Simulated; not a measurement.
# CsZn4Mo: one candidate of a structure search, part 2 of 3

Where does this trial cell of CsZn4Mo go when cell and atoms are let free?

DFT PBE, scalar-relativistic, plane waves, PAW.

## (5) Full relaxation

The end of the coarse run is made exact in the group found at a tolerance of 0.06 Å and reduced to its primitive cell.

input.yaml

```yaml
crystal:
  lattice:
    - [5.1626217236, 0.0, 0.0]
    - [-2.5813108618, 4.4709615628, 0.0]
    - [0.0, 0.0, 5.6481336883]
  atoms:
    - { symbol: Cs, position: [0.0, 0.0, 0.0] }
    - { symbol: Zn, position: [0.3333333333, 0.6666666667, 0.5] }
    - { symbol: Zn, position: [0.6666666667, 0.3333333333, 0.5] }
    - { symbol: Zn, position: [0.3333333333, 0.6666666667, 0.0] }
    - { symbol: Zn, position: [0.6666666667, 0.3333333333, 0.0] }
    - { symbol: Mo, position: [0.0, 0.0, 0.5], spin: 2.65 }
basis:
  ecutwfc: 420
kpoints:
  mp_grid: { grid: [12, 12, 8] }
hamiltonian:
  xc: pbe
scf:
  occupations: { method: gaussian, width: 0.1 }
output:
  forces: true
  stress: true
  eigenvalues: true
  populations: true
magnetization:
  spin_polarized: true
relax:
  adjacent_minimum: "off"
  f_tol: 0.01
  max_steps: 80
  cell: { stress_tol: 0.05 }
```

Launch:

```sh
$ dft run input.yaml --threads 1 --pin off --max-ram 2560MiB --backend cpu --events-out ev --progress --plain --runs-dir out
```

Log:

```text
Warning: RAYON_NUM_THREADS=1 ignored (pool sized by the plan → 1); use --threads N
Engine: dft, aarch64-unknown-linux-gnu
Pseudopotentials: kind: paw
Pseudopotential: Cs, paw, valence charge 9, recommended cutoff 420 eV (normal), Cs.paw
Pseudopotential: Zn, paw, valence charge 12, recommended cutoff 420 eV (normal), Zn.paw
Pseudopotential: Mo, paw, valence charge 14, recommended cutoff 420 eV (normal), Mo.paw
Functional definition: PBE
  parameter kappa = 0.804
  parameter beta = 0.06672455060314922
  exchange = pbe_x(kappa = kappa, mu = beta*pi^2/3)
  correlation = pbe_c(beta = beta)
Crystal: 6 atoms, lattice volume = 130.370 Å³
Basis set: ecut = 420 eV, 2569 PW (Γ), exchange–correlation on 72×72×80 points (8 copies of the dense FFT grid, shifted against one another)
Bands: 45, of which v1, the nominal top of the filled ones, is band 36 counted from 1 (35 counted from 0)
Symmetry: 24 space group operations
Space group: P6/mmm (ITA 191), of the structure as read, at distance tolerance 5.1e-5 Å
Magnetic group: BNS 191.233 (UNI 1463), of the structure as read, at distance tolerance 5.1e-5 Å
k-points: 95 of 1152
Non-local potential: Cs, projectors of the file, l = 0: 3, l = 1: 2, l = 2: 2, l = 3: 2
Non-local potential: Zn, projectors of the file, l = 0: 2, l = 1: 2, l = 2: 3, l = 3: 1
Non-local potential: Mo, projectors of the file, l = 0: 3, l = 1: 2, l = 2: 2, l = 3: 1
PAW form: soft (Blöchl's): semilocal exchange-correlation on the pseudo side does not see the compensation charge
PAW one-centre angular grid: Cs, 194 points (default); XC on 64 Gauss nodes
PAW one-centre angular grid: Zn, 590 points (default); XC on 64 Gauss nodes
PAW one-centre angular grid: Mo, 590 points (default); XC on 64 Gauss nodes
Initial density: superposition of atomic densities (chi_scale 0.1, normalization cell, long waves kept (reshape's long-wave potential 0.00 eV rms))
Starting moments: Σ|m| = 2.65 μB on 1 of 6 sites
Initial wavefunctions: pseudopotential atomic-orbital guess
Functional: x = pbe(κ = 0.804, μ = 0.2195149727645171), c = pbe(β = 0.06672455060314922)
SCF iter   1: F=—  HF=-23898.510498 eV  |F-HF|=—  |Δ(HF+E_count)|=         —  Δρ=3.75e-2 (↑3.75e-2 ↓2.84e-2)  dr2=1.29e1  dr2_m=5.34e-2  M=2.572 μB ∫|m|=2.839 μB  β_m=0.30  ethr=3.10e-3  ⟨swp⟩=8.8  Hψ=38305  notcnv=0
Mixer restart at iter 1: flushing history
preconditioner: auto → Kerker (q_TF=auto, 2.466 Å⁻¹)  [metal: Δε(μ)=0.002 eV  Ē_g=8.982 eV  σ=0.100 eV  W_gap=0.01  n_scr=28 (ndim 8)  ℏωp=25.8 eV  f_vac=0.000  D(μ)=4.65/eV (n_scr^D=28)]
spin=Collinear: Kerker preconditioning applied to the charge; magnetization (m = ρ↑ − ρ↓) channel mixes plain (no charge-response kernel on spin).
SCF iter   2: F=—  HF=-23897.545822 eV  |F-HF|=—  |Δ(HF+E_count)|=   9.65e-1  Δρ=2.16e-2 (↑2.16e-2 ↓1.84e-2)  dr2=5.67e0  dr2_m=1.12e-2  M=2.588 μB ∫|m|=2.871 μB  β_m=0.51  ethr=3.10e-3  ⟨swp⟩=2.5  Hψ=18383  notcnv=0  defer=531
SCF iter   3: F=—  HF=-23896.421797 eV  |F-HF|=—  |Δ(HF+E_count)|=    1.12e0  Δρ=8.04e-3 (↑8.04e-3 ↓7.20e-3)  dr2=4.47e-1  dr2_m=7.52e-3  M=2.573 μB ∫|m|=2.931 μB  β_m=0.48  ethr=3.10e-3  ⟨swp⟩=3.0  Hψ=17677  notcnv=0  defer=532
SCF iter   4: F=—  HF=-23896.472910 eV  |F-HF|=—  |Δ(HF+E_count)|=   5.11e-2  Δρ=5.44e-3 (↑5.44e-3 ↓3.52e-3)  dr2=1.65e-1  dr2_m=4.16e-3  M=2.581 μB ∫|m|=2.964 μB  β_m=0.74  ethr=6.29e-4  ⟨swp⟩=2.2  Hψ=14732  notcnv=0  defer=534
SCF iter   5: F=—  HF=-23896.603222 eV  |F-HF|=—  |Δ(HF+E_count)|=         —  Δρ=2.76e-3 (↑2.58e-3 ↓2.76e-3)  dr2=1.75e-2  dr2_m=6.51e-3  M=2.741 μB ∫|m|=3.170 μB  β_m=0.74  ethr=2.32e-4  ⟨swp⟩=2.0  Hψ=16428  notcnv=0  defer=543
Mixer restart at iter 5: flushing history
SCF iter   6: F=—  HF=-23896.601038 eV  |F-HF|=—  |Δ(HF+E_count)|=   2.18e-3  Δρ=1.84e-3 (↑1.72e-3 ↓1.84e-3)  dr2=5.21e-3  dr2_m=2.53e-3  M=2.800 μB ∫|m|=3.240 μB  β_m=0.87  ethr=2.47e-5  ⟨swp⟩=2.0  Hψ=15491  notcnv=0  defer=521
SCF iter   7: F=—  HF=-23896.602178 eV  |F-HF|=—  |Δ(HF+E_count)|=   1.14e-3  Δρ=1.28e-3 (↑1.13e-3 ↓1.28e-3)  dr2=3.96e-3  dr2_m=5.79e-4  M=2.835 μB ∫|m|=3.285 μB  β_m=0.78  ethr=7.34e-6  ⟨swp⟩=2.0  Hψ=14477  notcnv=0  defer=521
SCF iter   8: F=—  HF=-23896.600428 eV  |F-HF|=—  |Δ(HF+E_count)|=   1.75e-3  Δρ=2.56e-4 (↑1.26e-4 ↓2.56e-4)  dr2=4.71e-4  dr2_m=8.77e-6  M=2.866 μB ∫|m|=3.323 μB  β_m=0.89  ethr=5.58e-6  ⟨swp⟩=2.0  Hψ=14779  notcnv=0  defer=525
SCF iter   9: F=—  HF=-23896.600336 eV  |F-HF|=—  |Δ(HF+E_count)|=   9.20e-5  Δρ=1.33e-4 (↑1.33e-4 ↓1.09e-4)  dr2=5.96e-5  dr2_m=1.56e-6  M=2.864 μB ∫|m|=3.322 μB  β_m=0.82  ethr=6.63e-7  ⟨swp⟩=2.6  Hψ=16020  notcnv=0  defer=520
SCF iter  10: F=—  HF=-23896.600373 eV  |F-HF|=—  |Δ(HF+E_count)|=   3.76e-5  Δρ=7.54e-5 (↑6.97e-5 ↓7.54e-5)  dr2=2.64e-5  dr2_m=2.04e-7  M=2.862 μB ∫|m|=3.321 μB  β_m=0.67  ethr=8.40e-8  ⟨swp⟩=2.0  Hψ=15218  notcnv=0  defer=520
SCF iter  11: F=—  HF=-23896.600374 eV  |F-HF|=—  |Δ(HF+E_count)|=   7.06e-7  Δρ=4.61e-5 (↑3.12e-5 ↓4.61e-5)  dr2=1.19e-5  dr2_m=2.25e-7  M=2.861 μB ∫|m|=3.321 μB  β_m=0.83  ethr=3.71e-8  ⟨swp⟩=2.0  Hψ=13556  notcnv=0  defer=520
SCF iter  12: F=—  HF=-23896.600381 eV  |F-HF|=—  |Δ(HF+E_count)|=   6.79e-6  Δρ=1.42e-5 (↑1.42e-5 ↓1.25e-5)  dr2=1.19e-6  dr2_m=5.73e-8  M=2.861 μB ∫|m|=3.320 μB  β_m=0.92  ethr=1.67e-8  ⟨swp⟩=2.0  Hψ=15210  notcnv=0  defer=520
SCF iter  13: F=—  HF=-23896.600381 eV  |F-HF|=—  |Δ(HF+E_count)|=   5.97e-7  Δρ=4.37e-6 (↑4.25e-6 ↓4.37e-6)  dr2=1.91e-7  dr2_m=4.16e-9  M=2.861 μB ∫|m|=3.320 μB  β_m=0.96  ethr=1.67e-9  ⟨swp⟩=2.0  Hψ=14675  notcnv=0  defer=520
SCF iter  14: F=—  HF=-23896.600381 eV  |F-HF|=—  |Δ(HF+E_count)|=   3.66e-8  Δρ=1.16e-6 (↑5.11e-7 ↓1.16e-6)  dr2=7.30e-9  dr2_m=2.69e-10  M=2.861 μB ∫|m|=3.320 μB  β_m=0.98  ethr=2.70e-10  ⟨swp⟩=2.0  Hψ=15204  notcnv=0  defer=520
SCF iter  15: F=-23896.600381 eV  HF=-23896.600381 eV  |F-HF|=3.13e-10  |Δ(HF+E_count)|=   1.18e-9  Δρ=3.66e-7 (↑2.30e-7 ↓3.66e-7)  dr2=3.02e-10  dr2_m=2.74e-11  M=2.861 μB ∫|m|=3.320 μB  ethr=1.03e-11  ⟨swp⟩=8.4  Hψ=33191  notcnv=0
SCF 1 converged in 15 iterations: F = -23896.600381 eV  dr2 = 3.02e-10
relax step   1: F+E_penalty+E_count = -23896.60038142 eV  Δ(F+E_penalty+E_count) = +0.000e0 eV  max|allowed force component| = 3.701e-17 eV/Å  Δτ_max = 0.0000 Å  P = +2.057 GPa  Ω = 130.370 Å³  (15 SCF iters, dr2 threshold 1.00e-7 eV, accepted)
[... from here on, the SCF cycles and remarks between the steps are left out ...]
relax step   2: F+E_penalty+E_count = -23896.66657505 eV  Δ(F+E_penalty+E_count) = -6.619e-2 eV  max|allowed force component| = 1.480e-16 eV/Å  Δτ_max = 0.0000 Å  P = +0.354 GPa  Ω = 137.682 Å³  energy of the carried Pulay correction = -2.063e-3 eV  (11 SCF iters, dr2 threshold 6.00e-7 eV, accepted)
relax step   3: F+E_penalty+E_count = -23896.70998982 eV  Δ(F+E_penalty+E_count) = -4.341e-2 eV  max|allowed force component| = 1.299e-16 eV/Å  Δτ_max = 0.0000 Å  P = +0.825 GPa  Ω = 140.149 Å³  energy of the carried Pulay correction = -2.753e-3 eV  (10 SCF iters, dr2 threshold 6.00e-7 eV, accepted)
relax step   4: F+E_penalty+E_count = -23896.75430811 eV  Δ(F+E_penalty+E_count) = -4.432e-2 eV  max|allowed force component| = 9.290e-17 eV/Å  Δτ_max = 0.0000 Å  P = +0.285 GPa  Ω = 146.110 Å³  energy of the carried Pulay correction = -4.364e-3 eV  (12 SCF iters, dr2 threshold 6.00e-7 eV, accepted)
relax step   5: F+E_penalty+E_count = -23896.75618999 eV  Δ(F+E_penalty+E_count) = -1.882e-3 eV  max|allowed force component| = 1.488e-16 eV/Å  Δτ_max = 0.0000 Å  P = -0.097 GPa  Ω = 149.095 Å³  energy of the carried Pulay correction = -5.138e-3 eV  (10 SCF iters, dr2 threshold 5.84e-7 eV, accepted)
relax step   6: F+E_penalty+E_count = -23896.75683884 eV  Δ(F+E_penalty+E_count) = -6.489e-4 eV  max|allowed force component| = 1.480e-16 eV/Å  Δτ_max = 0.0000 Å  P = +0.010 GPa  Ω = 148.263 Å³  energy of the carried Pulay correction = -4.923e-3 eV  (10 SCF iters, dr2 threshold 1.08e-7 eV, accepted)
relax step   7: F+E_penalty+E_count = -23896.76583744 eV  Δ(F+E_penalty+E_count) = -8.999e-3 eV  max|allowed force component| = 1.488e-16 eV/Å  Δτ_max = 0.0000 Å  P = +0.083 GPa  Ω = 148.263 Å³  stress off target by 2.23e-1 GPa  SCF on the basis re-selected at this cell (its energy is not comparable with the rows above)  (21 SCF iters)
relax step   8: F+E_penalty+E_count = -23896.76625816 eV  Δ(F+E_penalty+E_count) = -4.207e-4 eV  max|allowed force component| = 2.926e-16 eV/Å  Δτ_max = 0.0000 Å  P = +0.023 GPa  Ω = 148.921 Å³  energy of the carried Pulay correction = -1.558e-4 eV  (9 SCF iters, dr2 threshold 1.24e-7 eV, accepted)
relax step   9: F+E_penalty+E_count = -23896.76624383 eV  Δ(F+E_penalty+E_count) = +1.432e-5 eV  max|allowed force component| = 1.110e-16 eV/Å  Δτ_max = 0.0000 Å  P = +0.002 GPa  Ω = 149.117 Å³  energy of the carried Pulay correction = -2.026e-4 eV  (10 SCF iters, dr2 threshold 6.57e-9 eV, accepted)
relax step  10: F+E_penalty+E_count = -23896.76644549 eV  Δ(F+E_penalty+E_count) = -2.017e-4 eV  max|allowed force component| = 3.739e-17 eV/Å  Δτ_max = 0.0000 Å  P = +0.001 GPa  Ω = 149.117 Å³  stress off target by 5.09e-3 GPa  SCF on the basis re-selected at this cell (its energy is not comparable with the rows above)  (8 SCF iters)
basis re-selected at this cell: Δ(F+E_penalty+E_count) = -2.017e-4 eV, ΔP = -0.002 GPa vs the last step (what re-selecting the basis moved, of the pressure what is left beyond the Pulay correction that the steps carried, after the strain that the cell walked since its last selection, with what the two solves' SCF thresholds leave and, on support functions, any second-order correction that the steps lacked; it is no measure of the basis error at this ecutwfc). This SCF's stress stands 5.09e-3 GPa from its target on what of the cell is left free (relax.cell.stress_tol is 5.00e-2 GPa) and its largest allowed force component is 3.74e-17 eV/Å (relax.f_tol is 1.00e-2 eV/Å): within both
SCF converged after 8 iterations
Magnetization: 3.6587 μB (37.3294 up, 33.6706 down)
Absolute magnetization: 4.2721 μB (∫|ρ↑−ρ↓|, with the PAW one-centre terms)
Spin contamination: 0.2611 ħ² per cell (⟨S²⟩ above its minimum at these occupations)
Per-site moments (μB) at R_I (Å): [(0.06497398327803268, 1.2425447729309091), (-0.026597616640385263, 1.2425447729309091), (-0.02659761664038541, 1.2425447729309091), (-0.02406197555441411, 1.2425447729309091), (-0.024061975554413938, 1.2425447729309091), (3.029076580182394, 1.2425447729309091)]
Free energy (F): -23896.766445 eV
Harris-Foulkes:  -23896.766445 eV  (|F-HF|=3.64e-12)
Internal energy: -23896.755488 eV  (E = F + TS)
E sigma→0 (E₀):  -23896.760967 eV
Entropy (-TS):   -0.010957 eV (-1.826 meV/atom)
Fermi energy:    8.157974 eV
--- Per-component energies (eV) ---
  E_band       = -167.945172
  E_kinetic    = 1103.602407
  E_local      = -8825.187624  (includes V_loc(G=0)·N_el)
  E_nonlocal   = 2624.827041
  E_hartree    = 3612.558738
  E_xc         = -902.092594
  E_vxc        = -556.624666  (∫ρ·V_xc dr)
  E_paw        = -15572.264816  (= ΣΔE_a)
  E_vpaw       = -1739.678385  (= ΣTr[D̂ρ^β])
  E_aug_tail   = -0.001406  (compensation charges beyond the density's cutoff)
  E_ewald      = -5938.197234
  E_smearing   = -0.010957  (= −TS)
  E_closure    = 0.000000  (closes the sum)
  Σ components = -23896.766445   (vs F -23896.766445, Δ=0.00e0)
--- Forces (eV/Å), atoms counted from 1 ---
  atom   1  Cs     0.00000000     0.00000000     0.00000000
  atom   2  Zn     0.00000000    -0.00000000     0.00000000
  atom   3  Zn     0.00000000     0.00000000     0.00000000
  atom   4  Zn    -0.00000000    -0.00000000     0.00000000
  atom   5  Zn     0.00000000     0.00000000     0.00000000
  atom   6  Mo    -0.00000000    -0.00000000     0.00000000
  max |Σ_I F_I| component: 4.63e-18 eV/Å
--- Stress (GPa, compression-positive) ---
       -0.001301       0.000000       0.000000
        0.000000      -0.001301       0.000000
        0.000000       0.000000       0.005090
  P = ⅓ Tr σ = 0.0008 GPa (0.008 kbar)
--- Band table (eV; the first three rows and the last of 190) ---
  k-point 0 ↑: bands = ["-53.5424", "-27.9066", "-27.6621", "-27.6621", "-14.2460", "-1.6270", "-1.6270", "-1.4021", "0.8286", "0.8516", "0.8516", "0.9180", "0.9180", "1.0319", "1.0618", "1.0618", "1.1433", "1.3394", "1.3394", "1.4016", "1.4016", "1.4062", "1.4062", "1.4505", "1.4505", "1.5147", "1.5147", "1.5596", "1.6258", "4.3952", "5.9819", "5.9819", "6.1906", "6.6184", "6.6184", "7.1898", "7.3554", "8.1523", "8.1523", "10.5156", "11.0011", "11.0011", "11.6372", "12.3459", "12.7184"]
[... 3 lines left out ...]
--- Relaxed structure (8 steps of the walk, 8 accepted, 2 SCFs on fresh bases) ---
  F+E_penalty+E_count = -23896.76644549 eV   max|allowed force component| = 3.739e-17 eV/Å   (the final SCF, on the basis selected at the relaxed cell)
  cell:  # Å, volume = 149.1165 Å³
    - [5.2173349755041665, 4.8230614128983755e-34, 0.0]
    - [-2.6086674877520832, 4.51834462883967, 0.0]
    - [0.0, 0.0, 6.325540703434418]
  atoms:
    - { symbol: Cs, position: [-7.401014892771629e-35, -2.0042498511713623e-35, 0.0] }
    - { symbol: Zn, position: [0.3333333333333333, 0.6666666666666666, 0.49999999999999994] }
    - { symbol: Zn, position: [0.6666666666666666, 0.3333333333333333, 0.49999999999999994] }
    - { symbol: Zn, position: [0.3333333333333333, 0.6666666666666666, 0.0] }
    - { symbol: Zn, position: [0.6666666666666666, 0.3333333333333333, 0.0] }
    - { symbol: Mo, position: [-9.29550417344967e-35, -1.636305475508561e-34, 0.49999999999999994] }
--- Löwdin populations: 6 sites ---
  site symbol       q [e]    m [muB]
     0     Cs      8.5463     0.0578
     1     Zn     11.3755    -0.0340
     2     Zn     11.3755    -0.0340
     3     Zn     11.6646     0.0031
     4     Zn     11.6646     0.0031
     5     Mo     14.6206     3.8484
  spilling = 0.024687 (of n_electrons = 71.000000)
```

Wall time 34 min (1 thread of Arm Neoverse N1, shared host); peak memory 1.1 GiB.

The steps of the relaxation:

| step | energy from step 1 (eV/cell) | largest force component (eV/Å) | pressure (GPa) | volume (Å³) |
| --- | --- | --- | --- | --- |
| 1 | 0.0000 | 0.0000 | 2.06 | 130.37 |
| 2 | -0.0662 | 0.0000 | 0.35 | 137.68 |
| 3 | -0.1096 | 0.0000 | 0.82 | 140.15 |
| 4 | -0.1539 | 0.0000 | 0.29 | 146.11 |
| 5 | -0.1558 | 0.0000 | -0.10 | 149.10 |
| 6 | -0.1565 | 0.0000 | 0.01 | 148.26 |
| 7 | -0.1655 | 0.0000 | 0.08 | 148.26 |
| 8 | -0.1659 | 0.0000 | 0.02 | 148.92 |
| 9 | -0.1659 | 0.0000 | 0.00 | 149.12 |
| 10 | -0.1661 | 0.0000 | 0.00 | 149.12 |

Step 1 is the start. Steps 7, 10 each repeat the geometry before them on a plane-wave basis chosen anew, so the energy can jump there without any move.

|  | before | after | change |
| --- | --- | --- | --- |
| a (Å) | 5.163 | 5.217 | +1.1 % |
| b (Å) | 5.163 | 5.217 | +1.1 % |
| c (Å) | 5.648 | 6.326 | +12.0 % |
| volume (Å³/atom) | 21.73 | 24.85 | +14.4 % |
| shortest distance (Å) | 2.824 | 3.012 | +6.7 % |
| space group (0.01 Å) | P6/mmm | P6/mmm | same |

Forces and stress were held to the start's 24 operations: a distortion of lower symmetry was not tested.

By site:

```tsv
atom	moment in the atom's sphere (μB)	Löwdin electrons
Cs1	0.06	8.55
Zn2	-0.03	11.38
Zn3	-0.03	11.38
Zn4	-0.02	11.66
Zn5	-0.02	11.66
Mo6	3.03	14.62
```

The Löwdin counts miss 1.75 of the 71 electrons, which the atomic orbitals do not span, so they are no charges.

(Part 2 of 3 ends here.)
